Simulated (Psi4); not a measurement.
**TPSS/def2-SVP (core potential) run of InSiH4F (SMILES [F][InH][SiH3])**

What is the vertical singlet–triplet gap of InSiH4F at TPSS/def2-SVP (core potential)? 

The calculation is run with Psi4 1.11.

1 further run of the same task is left out (set aside as unsound or not needed). Runs told in other sessions of the task aren't counted.

## 1. The system as given

InSiH4F has 7 atoms, charge 0, and is taken as a singlet. SMILES: `[F][InH][SiH3]`. The coordinates come from a PBE0-D4/def2-TZVP relaxation.

Bond lengths: F1–In2 1.968 Å, In2–Si3 2.558 Å, In2–H4 1.714 Å, Si3–H5 1.486 Å, Si3–H6 1.486 Å, Si3–H7 1.487 Å. Angles: F1–In2–Si3 109.2°, F1–In2–H4 109.4°, Si3–In2–H4 141.4°, In2–Si3–H5 109.2°, In2–Si3–H6 109.1°, In2–Si3–H7 111.4°, H5–Si3–H6 109.2°, H5–Si3–H7 109.0°, H6–Si3–H7 109.0°.

## 2. Energy and gradient at TPSS/def2-SVP (core potential)

calc.inp reads:

```
memory 2200 mb

molecule m {
  0 1
  F
  In 1 r2
  Si 2 r3 1 a3
  H 2 r4 1 a4 3 d4
  H 3 r5 2 a5 4 d5
  H 3 r6 5 a6 2 d6
  H 3 r7 5 a7 6 d7

  r2 = 1.967703
  r3 = 2.558492
  a3 = 109.21526
  r4 = 1.714032
  a4 = 109.3978
  d4 = -179.99118
  r5 = 1.486283
  a5 = 109.16118
  d5 = -120.91742
  r6 = 1.48646
  a6 = 109.17416
  d6 = 119.22393
  r7 = 1.486801
  a7 = 108.98082
  d7 = 118.89951
  units angstrom
  symmetry c1
}

set puream true
set e_convergence 1e-09
set d_convergence 1e-08
set scf_type pk
set dft_radial_points 99
set dft_spherical_points 590

e, wfn = gradient("tpss/def2-SVP", return_wfn=True)
oeprop(wfn, "MAYER_INDICES", "DIPOLE", "LOWDIN_CHARGES")
```

On the command line:

```sh
$ psi4 calc.inp calc.out -n 1
```

calc.out:

```text
[...]
    !!!  WARNING: ECP capability is in beta. Please check occupations closely.  !!!
[...]
  Running in c1 symmetry.
[...]
  Nuclear repulsion =  168.681576215732235
[...]
  Multiplicity = 1
[...]
  Nalpha       = 24
  Nbeta        = 24
[...]
    Number of basis functions: 78
[...]
   @RKS iter   1:  -581.52350894527672   -1.11910e+00   7.34845e-03 ADIIS/DIIS
[...]
   @RKS iter  12:  -581.66909819331488   -7.95808e-13   2.87479e-09 DIIS
[...]
    Orbital Energies [Eh]
    ---------------------
    Doubly Occupied:
       1A    -65.680433     2A    -24.334113     3A     -5.128246
       4A     -4.526573     5A     -3.507021     6A     -3.505993
       7A     -3.505989     8A     -2.966319     9A     -2.955451
      10A     -2.954521    11A     -0.980120    12A     -0.711777
      13A     -0.706741    14A     -0.705702    15A     -0.701068
      16A     -0.697202    17A     -0.507247    18A     -0.386779
      19A     -0.335363    20A     -0.334912    21A     -0.297661
      22A     -0.285612    23A     -0.283460    24A     -0.247038
[...]
  @RKS Final Energy:  -581.66909819331488
   => Energetics <=
    Nuclear Repulsion Energy =            168.6815762157322354
    One-Electron Energy =               -1214.4432149723343173
    Two-Electron Energy =                 513.6373491118215497
    DFT Exchange-Correlation Energy =     -49.5448085485344834
    Empirical Dispersion Energy =           0.0000000000000000
    VV10 Nonlocal Energy =                  0.0000000000000000
    Total Energy =                       -581.6690981933148805
[...]
  -Total Gradient:
     Atom            X                  Y                   Z
    ------   -----------------  -----------------  -----------------
       1        0.000002926810    -0.000651793389     0.009670172062
       2       -0.000004195188     0.000863644774    -0.005493157284
       3        0.000033636152     0.000876895057    -0.001449803800
       4        0.000002331324    -0.004281709999    -0.001738520798
       5       -0.001442863534     0.001234137416     0.000593984261
       6        0.001426551429     0.001204233628     0.000563308030
       7       -0.000018165415     0.000706816318    -0.001957515735
[...]
 Multipole Moments:
 ------------------------------------------------------------------------------------
     Multipole            Electronic (a.u.)      Nuclear  (a.u.)        Total (a.u.)
 ------------------------------------------------------------------------------------
 L = 1.  Multiply by 2.5417464519 to convert [e a0] to [Debye]
 Dipole X            :          0.0022071           -0.0020385            0.0001686
 Dipole Y            :         36.2450319          -36.4363587           -0.1913268
 Dipole Z            :         -0.0827217            1.1375037            1.0547820
 Magnitude           :                                                    1.0719940
[...]
```

Wall time 55 s (1 thread of Intel Xeon Platinum 8259CL at 2.50GHz (Skylake/Cascade Lake), shared host); peak memory 1.1 GiB.

## 3. The triplet at the same level

input.json reads:

```json
{
 "schema_name": "qcschema_input",
 "schema_version": 1,
 "molecule": {
  "schema_name": "qcschema_molecule",
  "schema_version": 2,
  "symbols": ["F", "In", "Si", "H", "H", "H", "H"],
  "geometry": [-0.37038632, -4.42195913, 2.45437629, -1.42863295, -2.20134196, -0.33410358, 0.99777539, 1.97117332, -0.05404617, -3.66191128, -3.71501259, -2.12650881, 3.75299608, 1.44734124, -0.2056022, 0.4270781, 3.20497551, 2.40410958, 0.28308097, 3.71482362, -2.13803614],
  "molecular_charge": 0,
  "molecular_multiplicity": 3,
  "fix_symmetry": "c1"
 },
 "driver": "gradient",
 "model": {
  "method": "tpss",
  "basis": "def2-SVP"
 },
 "keywords": {
  "reference": "uks",
  "puream": true,
  "e_convergence": 1e-09,
  "d_convergence": 1e-08,
  "scf_type": "pk",
  "dft_radial_points": 99,
  "dft_spherical_points": 590,
  "maxiter": 100,
  "scf_properties": ["MAYER_INDICES", "MULLIKEN_CHARGES", "WIBERG_LOWDIN_INDICES"]
 }
}
```

On the command line:

```sh
$ psi4 --qcschema input.json -n 1 --memory 2200MB
```

stdout, shortened:

```text
[...]
    !!!  WARNING: ECP capability is in beta. Please check occupations closely.  !!!
[...]
  Running in c1 symmetry.
[...]
  Nuclear repulsion =  168.681564817999458
[...]
  Multiplicity = 3
[...]
  Nalpha       = 25
  Nbeta        = 23
[...]
    Number of basis functions: 78
[...]
   @UKS iter   1:  -581.38511694737508   -9.34913e-01   7.22201e-03 DIIS/ADIIS
[...]
   @UKS iter  16:  -581.52380712973161   -7.95808e-13   1.82835e-09 DIIS
[...]
   @S^2 Observed:                2.004215260E+00
[...]
  @UKS Final Energy:  -581.52380712973161
   => Energetics <=
    Nuclear Repulsion Energy =            168.6815648179994582
    One-Electron Energy =               -1213.3935066831381846
    Two-Electron Energy =                 512.6511403792871988
    DFT Exchange-Correlation Energy =     -49.4630056438801233
    Empirical Dispersion Energy =           0.0000000000000000
    VV10 Nonlocal Energy =                  0.0000000000000000
    Total Energy =                       -581.5238071297316083
  UHF NO Occupations:
  HONO-2 :   23  A 1.9989344
  HONO-1 :   24  A 1.0000000
[...]
 Multipole Moments:
[...]
  Mulliken Charges: (a.u.)
   Center  Symbol    Alpha    Beta     Spin     Total
       1     F     4.77495  4.56198  0.21297 -0.33693
       2    IN    10.91615  9.95141  0.96474  0.13245
       3    SI     7.10439  6.63309  0.47130  0.26252
       4     H     0.61544  0.36469  0.25076  0.01987
       5     H     0.53577  0.48908  0.04669 -0.02485
       6     H     0.53623  0.48877  0.04745 -0.02500
       7     H     0.51707  0.51098  0.00608 -0.02805
   Total alpha = 25.00000, Total beta = 23.00000, Total charge = -0.00000
  Mayer Bond Indices:
[...]
  -Total Gradient:
     Atom            X                  Y                   Z
    ------   -----------------  -----------------  -----------------
       1       -0.007691818713     0.007154128565    -0.014339286447
       2        0.008250223960     0.002710281090     0.008618484630
       3       -0.006034390593    -0.013635576371     0.001397701092
       4        0.003499618766    -0.003763299615     0.006884924631
       5       -0.003088377050     0.002586694376    -0.001509935187
       6        0.000300781876     0.000663529333    -0.004185365546
       7        0.004738275245     0.004429868472     0.003004961308
[...]
```

The result, in JSON:

```text
{
 "driver": "gradient",
 "model": {
  "method": "tpss",
  "basis": "def2-SVP"
 },
 "success": true,
 "return_result": [-0.00769181871263621, 0.007154128565442813, -0.014339286447262525, 0.008250223959840625, 0.002710281089543694, 0.008618484629710675, -0.006034390593019599, -0.013635576371466833, 0.001397701091670658, 0.0034996187659591255, -0.003763299614729071, 0.0068849246313588824, -0.0030883770495302443, 0.002586694376369176, -0.0015099351868854208, 0.00030078187627028546, 0.0006635293331807846, -0.004185365546477554, 0.004738275245375657, 0.004429868472464682, 0.0030049613082566984],
 "properties": {
  "calcinfo_nbasis": 78,
  "calcinfo_nmo": 78,
  "calcinfo_nalpha": 25,
  "calcinfo_nbeta": 23,
  "calcinfo_natom": 7,
  "nuclear_repulsion_energy": 168.68156481799946,
  "return_energy": -581.5238071297316,
  "return_gradient": [-0.00769181871263621, 0.007154128565442813, -0.014339286447262525, 0.008250223959840625, 0.002710281089543694, 0.008618484629710675, -0.006034390593019599, -0.013635576371466833, 0.001397701091670658, 0.0034996187659591255, -0.003763299614729071, 0.0068849246313588824, -0.0030883770495302443, 0.002586694376369176, -0.0015099351868854208, 0.00030078187627028546, 0.0006635293331807846, -0.004185365546477554, 0.004738275245375657, 0.004429868472464682, 0.0030049613082566984],
  "scf_one_electron_energy": -1213.3935066831382,
  "scf_two_electron_energy": 512.6511403792872,
  "scf_xc_energy": -49.46300564388012,
  "scf_dipole_moment": [0.10644773096967697, 1.0926007478841733, -0.5869410198988767],
  "scf_total_energy": -581.5238071297316,
  "scf_total_gradient": [-0.00769181871263621, 0.007154128565442813, -0.014339286447262525, 0.008250223959840625, 0.002710281089543694, 0.008618484629710675, -0.006034390593019599, -0.013635576371466833, 0.001397701091670658, 0.0034996187659591255, -0.003763299614729071, 0.0068849246313588824, -0.0030883770495302443, 0.002586694376369176, -0.0015099351868854208, 0.00030078187627028546, 0.0006635293331807846, -0.004185365546477554, 0.004738275245375657, 0.004429868472464682, 0.0030049613082566984],
  "scf_iterations": 16
 }
}
```

It took 98 s on 1 thread of Intel Xeon Platinum 8259CL at 2.50GHz (Skylake/Cascade Lake), shared host; peak memory 1.1 GiB.

## 4. Outcome

At TPSS/def2-SVP (core potential):

| quantity | value |
| --- | --- |
| singlet: total energy | -581.66910 Eh |
| singlet: dipole moment | 2.72 D |
| singlet: HOMO energy | -6.72 eV |
| singlet: LUMO energy | -2.50 eV |
| singlet: HOMO–LUMO gap | 4.22 eV |
| singlet: largest force on an atom | 0.498 eV/Å |
| triplet: total energy | -581.52381 Eh |
| triplet: dipole moment | 3.16 D |
| triplet: HOMO energy (highest over α and β) | -3.14 eV |
| triplet: ⟨S²⟩ | 2.004 |
| triplet: largest force on an atom | 0.914 eV/Å |
| vertical energy of the triplet above the singlet | 3.954 eV |

**Reading.** At this shape the triplet lies 3.95 eV (91 kcal/mol) above the singlet. The largest force (singlet) is 0.50 eV/Å: the shape isn't a stationary point for this species at this level. Mulliken charges (triplet) run from -0.34 on F1 to +0.26 on Si3; they depend strongly on the basis.
